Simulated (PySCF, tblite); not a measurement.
# C3H8N2SeSi2: geometry, infrared bands and NMR shifts

Aim: predict the infrared bands and NMR shifts of C3H8N2SeSi2 (`C=C[SiH2][Si@@](N)([SeH])C#N`).

The runs use tblite 0.8.0 and PySCF 2.14.0, with density-fitted response routines of our own; the level of theory stands in each step. All values are computed, except where a source is named. Atoms are numbered from 0 throughout.

**1. The starting structure**

16 atoms, charge 0, multiplicity 1; geometry from: force field or distance geometry start.

Bonds of the start (Å): C0–C1 1.34, C1–Si2 1.80, Si2–Si3 2.21, Si3–N4 1.80, Si3–Se5 2.28, Si3–C6 1.82, C6–N7 1.15, C0–H8 1.11, C0–H9 1.09, C1–H10 1.09, Si2–H11 1.48, Si2–H12 1.48, N4–H13 1.05, N4–H14 1.07, Se5–H15 1.55.

**2. Geometry optimisation with GFN2-xTB**

The job: settings as JSON, then the geometry in Å.

```
{"job": {"kind": "relax", "xc": "GFN2-xTB", "basis": "xTB"}, "charge": 0, "multiplicity": 1}
C      2.387000    -1.173300     0.216800
C      2.282700     0.123000    -0.106600
Si     0.767300     1.095700    -0.050800
Si    -1.097200    -0.041800     0.262700
N     -2.459500     1.134100     0.128400
Se    -1.514600    -1.629000    -1.319300
C     -1.156700    -0.802800     1.910600
N     -1.195700    -1.283100     2.958600
H      1.508000    -1.762100     0.539500
H      3.368300    -1.646400     0.152500
H      3.207600     0.609400    -0.403600
H      0.645600     1.844700    -1.319600
H      0.846500     2.101700     1.035400
H     -2.438600     1.684600     1.017700
H     -2.166800     1.795600    -0.656000
H     -2.991600    -2.041300    -1.110300
```

Run with:

```console
> OMP_NUM_THREADS=1 python probes_run.py task.json out
```

One launch serves the whole session: the jobs run in the order shown.

The program printed:

```text
step      E/eV     max force
  0    -622.60836    2.503
  1    -622.83351    5.192
  2    -622.84974    4.275
  3    -623.03874    1.168
  4    -623.07108    0.630
  5    -623.10038    0.547
  6    -623.14596    0.629
  7    -623.16372    0.469
  8    -623.18061    0.222
  9    -623.18772    0.261
 10    -623.20142    0.434
 11    -623.21712    0.513
 12    -623.23484    0.414
 13    -623.24787    0.290
 14    -623.25587    0.281
 15    -623.26504    0.372
 16    -623.28253    0.549
 17    -623.30206    0.494
 18    -623.31729    0.361
 19    -623.32698    0.211
 20    -623.33161    0.169
 21    -623.33533    0.156
 22    -623.33807    0.172
 23    -623.34026    0.136
 24    -623.34249    0.179
 25    -623.34516    0.167
 26    -623.34732    0.096
 27    -623.34854    0.089
 28    -623.34923    0.094
 29    -623.34983    0.082
 30    -623.35049    0.100
 31    -623.35116    0.071
 32    -623.35185    0.084
 33    -623.35272    0.094
 34    -623.35375    0.117
 35    -623.35468    0.102
 36    -623.35536    0.052
 37    -623.35603    0.088
 38    -623.35700    0.144
 39    -623.35823    0.162
 40    -623.35948    0.106
 41    -623.36049    0.092
 42    -623.36139    0.091
 43    -623.36259    0.153
 44    -623.36385    0.139
 45    -623.36466    0.069
 46    -623.36515    0.073
 47    -623.36565    0.089
 48    -623.36629    0.096
 49    -623.36710    0.071
 50    -623.36759    0.039
 51    -623.36783    0.037
 52    -623.36809    0.042
 53    -623.36831    0.042
 54    -623.36851    0.035
 55    -623.36867    0.031
 56    -623.36882    0.038
 57    -623.36900    0.041
 58    -623.36927    0.054
 59    -623.36966    0.065
 60    -623.37010    0.051
 61    -623.37042    0.043
 62    -623.37061    0.038
 63    -623.37079    0.040
 64    -623.37101    0.048
 65    -623.37127    0.043
 66    -623.37148    0.032
 67    -623.37164    0.032
 68    -623.37180    0.034
 69    -623.37199    0.035
 70    -623.37214    0.032
 71    -623.37220    0.013
 72    -623.37222    0.012
 73    -623.37224    0.009
```

Along the way: (not every step is listed)

| step | energy from step 0 (eV) | largest force (eV/Å) |
| --- | --- | --- |
| 0 | 0.0000 | 2.5032 |
| 1 | -0.2252 | 5.1922 |
| 2 | -0.2414 | 4.2750 |
| 3 | -0.4304 | 1.1679 |
| 4 | -0.4627 | 0.6304 |
| 5 | -0.4920 | 0.5472 |
| 6 | -0.5376 | 0.6293 |
| 7 | -0.5554 | 0.4692 |
| 8 | -0.5723 | 0.2224 |
| 14 | -0.6475 | 0.2811 |
| 20 | -0.7233 | 0.1687 |
| 26 | -0.7390 | 0.0964 |
| 32 | -0.7435 | 0.0837 |
| 38 | -0.7486 | 0.1443 |
| 44 | -0.7555 | 0.1394 |
| 50 | -0.7592 | 0.0388 |
| 56 | -0.7605 | 0.0379 |
| 62 | -0.7623 | 0.0380 |
| 68 | -0.7634 | 0.0345 |
| 69 | -0.7636 | 0.0345 |
| 70 | -0.7638 | 0.0319 |
| 71 | -0.7638 | 0.0133 |
| 72 | -0.7639 | 0.0121 |
| 73 | -0.7639 | 0.0089 |

Distances of close pairs at the start and the end, largest changes first:

| bond | before (Å) | after (Å) | change (Å) |
| --- | --- | --- | --- |
| Si2–Si3 | 2.206 | 2.334 | +0.127 |
| Se5–H15 | 1.548 | 1.430 | -0.118 |
| C1–Si2 | 1.802 | 1.880 | +0.078 |
| Si3–N4 | 1.805 | 1.727 | -0.078 |
| Si3–C6 | 1.816 | 1.879 | +0.063 |
| N4–H14 | 1.067 | 1.008 | -0.059 |
| Si3–Se5 | 2.280 | 2.334 | +0.055 |
| N4–H13 | 1.046 | 1.007 | -0.039 |

The next job starts from the end point, and lists it.

**3. Infrared spectrum with GFN2-xTB**

The job: settings as JSON, then the geometry in Å.

```
{"job": {"kind": "ir", "xc": "GFN2-xTB", "basis": "xTB"}, "charge": 0, "multiplicity": 1}
C      2.304357    -1.230535     0.200414
C      2.399405     0.059340    -0.085448
Si     0.959964     1.268499    -0.091614
Si    -1.061157     0.150604     0.243577
N     -2.563968     1.000958     0.256918
Se    -1.371740    -1.495917    -1.381732
C     -1.132144    -0.746283     1.893059
N     -1.110599    -1.296571     2.897252
H      1.363650    -1.695884     0.455419
H      3.158268    -1.890753     0.192982
H      3.375056     0.460876    -0.334363
H      0.952198     2.002962    -1.366167
H      1.136126     2.262528     0.977099
H     -2.749087     1.674867     0.982011
H     -2.966959     1.305507    -0.615140
H     -2.700967    -1.821255    -0.968194
```

The program printed:

```text
mode    cm-1     km/mol
  1       6.7      1.15
  2      38.6      0.77
  3      57.2      5.92
  4      73.4      1.51
  5      76.8      3.97
  6      97.7     17.25
  7     126.4      6.26
  8     143.6      3.90
  9     152.5     10.08
 10     200.4     24.19
 11     268.4     18.74
 12     307.6     12.55
 13     335.3     30.08
 14     352.9     15.31
 15     365.3     12.18
 16     437.3     38.87
 17     474.9      9.20
 18     495.5    241.79
 19     556.7      4.72
 20     593.4     42.41
 21     622.9     47.91
 22     643.7    165.32
 23     739.3    187.50
 24     790.1     96.59
 25     791.0    268.36
 26     888.3    127.95
 27     925.6     11.36
 28    1003.9     15.20
 29    1017.6     13.17
 30    1264.9      4.80
 31    1419.1      4.26
 32    1498.8     66.44
 33    1662.8     10.29
 34    2123.4    322.80
 35    2188.6    376.69
 36    2199.9    250.24
 37    2341.3     53.92
 38    3023.4     29.89
 39    3070.7     23.27
 40    3090.3     53.83
 41    3463.1     20.48
 42    3501.6      0.84
```

The strongest bands and the atoms that carry them (share of the mass-weighted mode):

| cm⁻¹ | km/mol | atoms |
| --- | --- | --- |
| 496 | 241.8 | H14 36 %, H13 32 %, N4 17 % |
| 644 | 165.3 | H12 39 %, H11 37 %, C1 10 % |
| 739 | 187.5 | Si2 36 %, C1 28 % |
| 791 | 268.4 | H12 36 %, H11 36 % |
| 888 | 128.0 | N4 49 %, Si3 38 % |
| 2123 | 322.8 | H15 99 % |
| 2189 | 376.7 | H11 78 %, H12 18 % |
| 2200 | 250.2 | H12 79 %, H11 19 % |

**4. Shielding tensors: PBE0/pcSseg-1**

The job, as its differences from that of step 3:

```diff
@@ -1,2 +1,2 @@
-{"job": {"kind": "ir", "xc": "GFN2-xTB", "basis": "xTB"}, "charge": 0, "multiplicity": 1}
+{"job": {"kind": "nmr", "xc": "PBE0", "basis": "pcSseg-1"}, "charge": 0, "multiplicity": 1}
 C      2.304357    -1.230535     0.200414
```

Method: GIAO PBE0/pcSseg-1 NMR shielding, non-relativistic, gas phase.

The program printed:

```text
coarse grid: 65712 points
cycle   1  E = -3208.0086256594  dE = -2.846e-01  |g| = 8.612e-01  |ddm| = 3.894e+00
cycle   2  E = -3207.8799032751  dE =  1.287e-01  |g| = 1.014e+00  |ddm| = 1.210e+00
cycle   3  E = -3208.0600192614  dE = -1.801e-01  |g| = 4.419e-01  |ddm| = 9.546e-01
cycle   4  E = -3208.0987890800  dE = -3.877e-02  |g| = 1.151e-01  |ddm| = 2.812e-01
cycle   5  E = -3208.1015003820  dE = -2.711e-03  |g| = 2.813e-02  |ddm| = 1.040e-01
cycle   6  E = -3208.1016500565  dE = -1.497e-04  |g| = 6.518e-03  |ddm| = 2.978e-02
cycle   7  E = -3208.1016609621  dE = -1.091e-05  |g| = 1.630e-03  |ddm| = 8.613e-03
cycle   8  E = -3208.1016615176  dE = -5.556e-07  |g| = 3.525e-04  |ddm| = 1.633e-03
final grid: 135512 points
cycle   9  E = -3208.1016798964  dE = -4.094e-08  |g| = 5.468e-04  |ddm| = 2.487e-03
cycle  10  E = -3208.1016797276  dE =  1.688e-07  |g| = 1.026e-03  |ddm| = 1.274e-03
cycle  11  E = -3208.1016799568  dE = -2.293e-07  |g| = 1.823e-04  |ddm| = 7.573e-04
cycle  12  E = -3208.1016799635  dE = -6.647e-09  |g| = 2.894e-05  |ddm| = 1.347e-04
cycle  13  E = -3208.1016799637  dE = -1.892e-10  |g| = 8.659e-06  |ddm| = 3.042e-05
converged SCF energy = -3208.1016799637

GIAO shielding tensors (ppm)
atom      isotropic    diamagn.    paramagn.     s11        s22        s33       span
  0 C       36.651     256.229    -219.578    -88.317     37.669    160.601    248.918
  1 C       53.806     261.706    -207.900    -59.816     43.349    177.886    237.701
  2 Si     423.646     881.946    -458.300    385.301    418.050    467.587     82.286
  3 Si     363.247     878.327    -515.080    297.957    384.803    406.982    109.025
  4 N      244.378     316.027     -71.649    200.500    242.719    289.915     89.414
  5 Se    2043.582    3002.493    -958.911   1741.610   1948.723   2440.414    698.804
  6 C       59.187     265.340    -206.153    -58.461    -54.564    290.585    349.045
  7 N      -89.992     338.354    -428.346   -278.492   -261.499    270.015    548.508
  8 H       25.021      34.148      -9.127     21.962     24.830     28.272      6.310
  9 H       25.091      28.530      -3.439     22.844     24.468     27.962      5.117
 10 H       25.404      28.684      -3.281     23.959     25.298     26.953      2.994
 11 H       27.446      29.768      -2.322     24.345     25.795     32.198      7.853
 12 H       27.318      29.592      -2.273     24.178     25.437     32.340      8.161
 13 H       31.273      29.357       1.916     23.268     26.681     43.872     20.604
 14 H       31.235      30.011       1.224     23.607     28.622     41.475     17.868
 15 H       30.435      30.315       0.119     21.154     25.031     45.119     23.965
```

It took 82 s on 1 thread of Arm Neoverse N1, shared host; peak memory 0.92 GiB.

Shifts follow as δ = σ(reference) − σ, with reference shieldings (ppm) from runs at the same level and on the same kind of geometry: ¹H TMS 31.72, ¹³C TMS 186.9, ²⁹Si TMS 349.2, ¹⁵N NH3 267.7, ⁷⁷Se Me2Se 1758. The references are single molecules in the gas phase, so shifts against H2O, NH3, PH3, H3PO4 or CFCl3 are not on the usual liquid scales and can be off by tens of ppm. Atoms listed in one row are averaged.

| atoms | environment | σ (ppm) | δ (ppm) |
| --- | --- | --- | --- |
| C0 | terminal =CH2 carbon | 36.7 | 150.3 |
| C1 | alkene CH | 53.8 | 133.1 |
| C6 | nitrile carbon | 59.2 | 127.7 |
| H8 | hydrogen on a terminal =CH2 carbon | 25.02 | 6.70 |
| H9 | hydrogen on a terminal =CH2 carbon | 25.09 | 6.63 |
| H10 | hydrogen on an alkene CH | 25.40 | 6.31 |
| H12 | hydrogen on a silicon bonded to C, Si | 27.32 | 4.40 |
| H11 | hydrogen on a silicon bonded to C, Si | 27.45 | 4.27 |
| H15 | hydrogen on a selenium bonded to Si | 30.43 | 1.28 |
| H13, H14 | hydrogen on a nitrogen bonded to Si | 31.25 | 0.46 |
| Si3 | silicon bonded to C, N, Se, Si | 363.2 | -14.1 |
| Si2 | silicon bonded to C, Si, 2 H | 423.6 | -74.5 |
| N7 | nitrile nitrogen | -90.0 | 357.7 |
| N4 | nitrogen bonded to Si, 2 H | 244.4 | 23.4 |
| Se5 | selenium bonded to Si, H | 2044 | -285 |

The run also stored atomic charges by several schemes (e):

| atoms | Mulliken | IAO | Hirshfeld | ESP fit |
| --- | --- | --- | --- | --- |
| C0 | -0.15 | -0.26 | -0.07 | -0.10 |
| C1 | -0.49 | -0.42 | -0.14 | -0.40 |
| Si2 | 0.48 | 0.45 | 0.25 | 0.51 |
| Si3 | 0.68 | 0.76 | 0.32 | 0.19 |
| N4 | -0.61 | -0.83 | -0.31 | -0.92 |
| Se5 | -0.39 | -0.22 | -0.08 | -0.26 |
| C6 | -0.20 | -0.16 | -0.04 | 0.32 |
| N7 | -0.21 | -0.20 | -0.20 | -0.43 |

Mayer bond orders: C0–C1 1.99, C1–Si2 0.91, Si2–Si3 0.86, Si3–N4 1.05, Si3–Se5 0.97, Si3–C6 0.75, C6–N7 2.92.

**5. Outcome**

| quantity | value |
| --- | --- |
| strongest single infrared mode (GFN2-xTB) | 2189 cm⁻¹, 377 km/mol |
| zero-point energy (GFN2-xTB) | 62.1 kcal/mol |
| ¹³C shifts against TMS (PBE0/pcSseg-1) | 150.3, 133.1, 127.7 ppm |
| ¹H shifts against TMS (PBE0/pcSseg-1, means over atoms taken as alike) | 6.70, 6.63, 6.31, 4.40, 4.27, 1.28, 0.46 ppm |
| ²⁹Si shifts against TMS (PBE0/pcSseg-1) | -14.1, -74.5 ppm |
| ¹⁵N shifts against NH3 (PBE0/pcSseg-1) | 357.7, 23.4 ppm |
| ⁷⁷Se shifts against Me2Se (PBE0/pcSseg-1) | -285 ppm |

**Reading.** The optimisation took 73 steps and gained 0.764 eV; among the close pairs (by a distance rule), Si2–Si3 changed most, from 2.206 to 2.334 Å. No mode is imaginary among the 42: a minimum at this level. The strongest single mode, at 2189 cm⁻¹, moves mainly H11. GFN2-xTB is a fitted tight-binding method: band positions and strengths are rough. Its intensities can rank the bands wrongly. C0 (terminal =CH2 carbon) lies farthest downfield among carbon, at 150.3 ppm; the olefinic region. At PBE0/pcSseg-1: The largest span, 699 ppm, is at Se5, where the paramagnetic term is -959 ppm. Spin-orbit coupling is left out, which matters for shieldings and couplings at and beside the heavy atoms.
